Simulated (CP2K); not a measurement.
# CH5FOSn (SMILES FC[O][SnH3]): PBE/DZVP-MOLOPT-SR-GTH (core potential)

What is the energy change on altering one bond length of CH5FOSn at PBE/DZVP-MOLOPT-SR-GTH (core potential)? 

The calculation is run with CP2K 2026.2.

1 further run of the same task is left out (set aside as unsound or not needed).

### 1 The system as given

CH5FOSn has 9 atoms, charge 0, and is taken as a singlet. As SMILES, `FC[O][SnH3]`. Geometry: relaxed at PBE0-D4/def2-TZVP. This is one conformer, not always the lowest.

Bond lengths: F1–C2 1.398 Å, C2–O3 1.354 Å, O3–Sn4 1.991 Å, C2–H5 1.100 Å, C2–H6 1.095 Å, Sn4–H7 1.705 Å, Sn4–H8 1.700 Å, Sn4–H9 1.699 Å. Some angles: F1–C2–O3 110.7°, C2–O3–Sn4 118.4°, F1–C2–H5 105.2°, F1–C2–H6 106.7°, O3–C2–H5 113.4°, O3–C2–H6 109.7°, O3–Sn4–H7 106.3°, O3–Sn4–H8 101.6°, O3–Sn4–H9 108.3°, H5–C2–H6 110.9°.

### 2 A single-point energy at PBE/DZVP-MOLOPT-SR-GTH (core potential)

Input file calc.inp:

```
&FORCE_EVAL
    METHOD Quickstep
    &DFT
        BASIS_SET_FILE_NAME BASIS_MOLOPT
        POTENTIAL_FILE_NAME GTH_POTENTIALS
        CHARGE 0
        MULTIPLICITY 1
        # Quickstep
        &QS
            METHOD GPW
            EPS_DEFAULT 1.0E-10
        &END
        &MGRID
            CUTOFF 400
            REL_CUTOFF 50
            NGRIDS 4
        &END
        # cluster boundary conditions
        &POISSON
            PERIODIC NONE
            POISSON_SOLVER MULTIPOLE
        &END
        # SCF settings
        &SCF
            SCF_GUESS ATOMIC
            EPS_SCF 1.0E-06
            MAX_SCF 50
            &OT ON
                MINIMIZER DIIS
                PRECONDITIONER FULL_ALL
            &END
            &OUTER_SCF
                EPS_SCF 1.0E-06
                MAX_SCF 10
            &END
        &END
        # functional
        &XC
            &XC_FUNCTIONAL PBE
            &END
        &END
        &PRINT
            &MOMENTS
                PERIODIC F
                REFERENCE COM
                MAX_MOMENT 1
            &END
            &MO_CUBES
                NLUMO 5
                NHOMO -1
                WRITE_CUBE F
            &END
            &HIRSHFELD OFF
            &END
        &END
    &END
    &SUBSYS
        &CELL
            ABC [angstrom] 11.3 11.1 9.8
            PERIODIC NONE
        &END
        &COORD
            UNIT bohr
            F     -1.1277886     3.3149576     0.0595264
            C     -2.4405813     1.0697740     0.5249659
            O     -1.3908384    -0.8756991    -0.7653391
            Sn     2.3419376    -1.3256429    -0.6041454
            H     -2.3787872     0.8201411     2.5876020
            H     -4.3824639     1.3692955    -0.1249109
            H      3.1938261    -0.7375601     2.4468174
            H      2.6603564    -4.4089200    -1.4462074
            H      3.6915800     0.6861596    -2.7106232
        &END
        &TOPOLOGY
            &CENTER_COORDINATES
            &END
        &END
        &KIND F
            BASIS_SET DZVP-MOLOPT-SR-GTH-q7
            POTENTIAL GTH-PBE-q7
        &END
        &KIND C
            BASIS_SET DZVP-MOLOPT-SR-GTH-q4
            POTENTIAL GTH-PBE-q4
        &END
        &KIND O
            BASIS_SET DZVP-MOLOPT-SR-GTH-q6
            POTENTIAL GTH-PBE-q6
        &END
        &KIND Sn
            BASIS_SET DZVP-MOLOPT-SR-GTH-q4
            POTENTIAL GTH-PBE-q4
        &END
        &KIND H
            BASIS_SET DZVP-MOLOPT-SR-GTH-q1
            POTENTIAL GTH-PBE-q1
        &END
    &END
&END

&GLOBAL
    PROJECT calc
    RUN_TYPE ENERGY
    PRINT_LEVEL MEDIUM
&END
```

Launch:

```sh
$ OMP_NUM_THREADS=1 cp2k.psmp -i calc.inp -o calc.out
```

The program printed, cut to the lines that bear on the results:

```text
CP2K| version string:                                       CP2K version 2026.2
[...]
 GLOBAL| Method name                                                        CP2K
[...]
 GLOBAL| Run type                                                         ENERGY
[...]
 DFT| Spin restricted Kohn-Sham (RKS) calculation                            RKS
 DFT| Multiplicity                                                             1
[...]
 DFT| Charge                                                                   0
[...]
 FUNCTIONAL| PBE:
 QS| Method:                                                                 GPW
[...]
 QS| Density cutoff [a.u.]:                                                200.0
[...]
 QS| Relative density cutoff [a.u.]:                                        25.0
[...]
                             - Atoms:                                          9
[...]
                             - Spherical basis functions:                     77
[...]
 Number of electrons:                                                         26
[...]
     1 OT DIIS     0.15E+00    3.5     0.26348029       -49.2659715085 -4.93E+01
[...]
     3 OT DIIS     0.15E+00    3.8     0.00000063       -52.3335710960 -2.20E-10
  *** SCF run converged in     3 steps ***
[...]
  Overlap energy of the core charge distribution:               0.00000226570866
  Self energy of the core charge distribution:               -133.68637565203099
  Core Hamiltonian energy:                                     38.32504885061265
  Hartree energy:                                              55.74283756629848
  Exchange-correlation energy:                                -12.71508412655527
  Total energy:                                               -52.33357109596645
[...]
                     Mulliken Population Analysis
 #  Atom  Element  Kind  Atomic population                           Net charge
       1     F        1          7.204203                             -0.204203
       2     C        2          3.960217                              0.039783
       3     O        3          6.478129                             -0.478129
       4     Sn       4          3.774121                              0.225879
       5     H        5          0.915225                              0.084775
       6     H        5          0.909836                              0.090164
       7     H        5          0.920396                              0.079604
       8     H        5          0.919724                              0.080276
       9     H        5          0.918148                              0.081852
 # Total charge                             26.000000                  0.000000
[...]
  Dipole moment [Debye]
    X=  0.1213256E+01 Y= -0.1068812E+01 Z=  0.6831990E+00  Total=      1.7553092
[...]
 HOMO - LUMO gap [eV] :    5.245172
 ENERGY| Total FORCE_EVAL ( QS ) energy [hartree]            -52.333571095966448
[...]
```

Run time: 3.4 min. Hardware: 1 thread of AMD EPYC, shared host; peak memory 0.93 GiB.

### 3 The distorted shape

Input file job.inp:

```
&FORCE_EVAL
  METHOD QS
  &DFT
    BASIS_SET_FILE_NAME BASIS_MOLOPT
    POTENTIAL_FILE_NAME GTH_POTENTIALS
    &QS
      METHOD GPW
      EPS_DEFAULT 1.0E-10
    &END QS
    ! plane-wave cutoff in Ry
    &MGRID
      CUTOFF 400
      REL_CUTOFF 50
      NGRIDS 4
    &END MGRID
    &POISSON
      PERIODIC NONE
      POISSON_SOLVER MULTIPOLE
    &END POISSON
    &SCF
      SCF_GUESS ATOMIC
      EPS_SCF 1.0E-06
      MAX_SCF 150
      ADDED_MOS 10
      &DIAGONALIZATION
        ALGORITHM STANDARD
      &END DIAGONALIZATION
      &MIXING
        METHOD PULAY_MIXING
        ALPHA 0.2
        NBUFFER 8
      &END MIXING
    &END SCF
    &XC
      &XC_FUNCTIONAL PBE
      &END XC_FUNCTIONAL
    &END XC
    &PRINT
      &MOMENTS
        PERIODIC F
        REFERENCE COM
        MAX_MOMENT 1
      &END MOMENTS
      &MO ON
        ENERGIES T
        OCCUPATION_NUMBERS T
        NDIGITS 6
        &EACH
          QS_SCF 0
        &END EACH
        ADD_LAST NUMERIC
      &END MO
      &HIRSHFELD OFF
      &END HIRSHFELD
    &END PRINT
  &END DFT
  &SUBSYS
    &CELL
      ABC 12.1 11.1 11.1
      PERIODIC NONE
    &END CELL
    &COORD
      F     -1.453832     0.476691     1.369128
      C     -2.148532    -0.711409     1.615428
      O     -1.593032    -1.740909     0.932628
      Sn     0.382268    -1.979009     1.017928
      H     -2.115832    -0.843509     2.706928
      H     -3.176132    -0.552909     1.271528
      H      0.833068    -1.667809     2.632428
      H      0.550768    -3.610609     0.572328
      H      1.953500     0.363100    -1.434400
    &END COORD
    &TOPOLOGY
      &CENTER_COORDINATES
      &END CENTER_COORDINATES
    &END TOPOLOGY
    &KIND F
      BASIS_SET DZVP-MOLOPT-SR-GTH-q7
      POTENTIAL GTH-PBE-q7
    &END KIND
    &KIND C
      BASIS_SET DZVP-MOLOPT-SR-GTH-q4
      POTENTIAL GTH-PBE-q4
    &END KIND
    &KIND O
      BASIS_SET DZVP-MOLOPT-SR-GTH-q6
      POTENTIAL GTH-PBE-q6
    &END KIND
    &KIND Sn
      BASIS_SET DZVP-MOLOPT-SR-GTH-q4
      POTENTIAL GTH-PBE-q4
    &END KIND
    &KIND H
      BASIS_SET DZVP-MOLOPT-SR-GTH-q1
      POTENTIAL GTH-PBE-q1
    &END KIND
  &END SUBSYS
&END FORCE_EVAL

&GLOBAL
  PROJECT job
  RUN_TYPE ENERGY
  PRINT_LEVEL MEDIUM
&END GLOBAL
```

Launch:

```sh
$ OMP_NUM_THREADS=1 cp2k.psmp job.inp > job.out
```

The program printed, cut to the lines that bear on the results:

```text
CP2K| version string:                                       CP2K version 2026.2
[...]
 GLOBAL| Method name                                                        CP2K
[...]
 GLOBAL| Run type                                                         ENERGY
[...]
 GENERATE| WARNING:: No connections detected for Hydrogen - Atom Nr:         9 !
 GENERATE|  Preliminary Number of Bonds generated:                             0
 GENERATE|  Achieved consistency in connectivity generation.
[...]
 DFT| Spin restricted Kohn-Sham (RKS) calculation                            RKS
 DFT| Multiplicity                                                             1
[...]
 DFT| Charge                                                                   0
[...]
 FUNCTIONAL| PBE:
 QS| Method:                                                                 GPW
[...]
 QS| Density cutoff [a.u.]:                                                200.0
[...]
 QS| Relative density cutoff [a.u.]:                                        25.0
[...]
                             - Atoms:                                          9
[...]
                             - Spherical basis functions:                     77
[...]
 Number of electrons:                                                         26
[...]
     1 NoMix/Diag. 0.20E+00    4.5     0.94717404       -51.6016759164 -5.16E+01
[...]
    20 Pulay/Diag. 0.20E+00    5.3     0.00000064       -52.1617345081  3.21E-07
  *** SCF run converged in    20 steps ***
[...]
  Overlap energy of the core charge distribution:               0.00000168004384
  Self energy of the core charge distribution:               -133.68637565203099
  Core Hamiltonian energy:                                     38.34402890672980
  Hartree energy:                                              55.80751026186213
  Exchange-correlation energy:                                -12.62689970471569
  Total energy:                                               -52.16173450811089
[...]
  Dipole moment [Debye]
    X=  0.1200631E+01 Y= -0.5253974E+00 Z=  0.2714315E+00  Total=      1.3383688
 ENERGY| Total FORCE_EVAL ( QS ) energy [hartree]            -52.161734508110889
[...]
```

Wall time 1.8 min (1 thread of AMD EPYC, shared host); peak memory 1.9 GiB.

### 4 Results

At PBE/DZVP-MOLOPT-SR-GTH (core potential):

```
                                                          quantity         value
                                         first shape: total energy  -52.33357 Eh
                                        first shape: dipole moment        1.76 D
                                          first shape: HOMO energy      -6.33 eV
                                          first shape: LUMO energy      -1.09 eV
                                        first shape: HOMO–LUMO gap       5.25 eV
                                     distorted shape: total energy  -52.16173 Eh
                                    distorted shape: dipole moment        1.34 D
                                      distorted shape: HOMO energy      -5.01 eV
                                      distorted shape: LUMO energy      -3.93 eV
                                    distorted shape: HOMO–LUMO gap       1.09 eV
energy change with the Sn4–H9 bond stretched from 1.699 to 3.737 Å      4.676 eV
```

One bond (distorted shape) is far stretched, which a spin-restricted single reference describes badly; a broken-symmetry solution may lie lower. With the Sn4–H9 bond stretched from 1.699 to 3.737 Å the energy rises by 4.68 eV (108 kcal/mol). The first shape isn't relaxed at this level, so the change isn't measured from a minimum. A restricted reference can't describe the breaking bond well at this length.
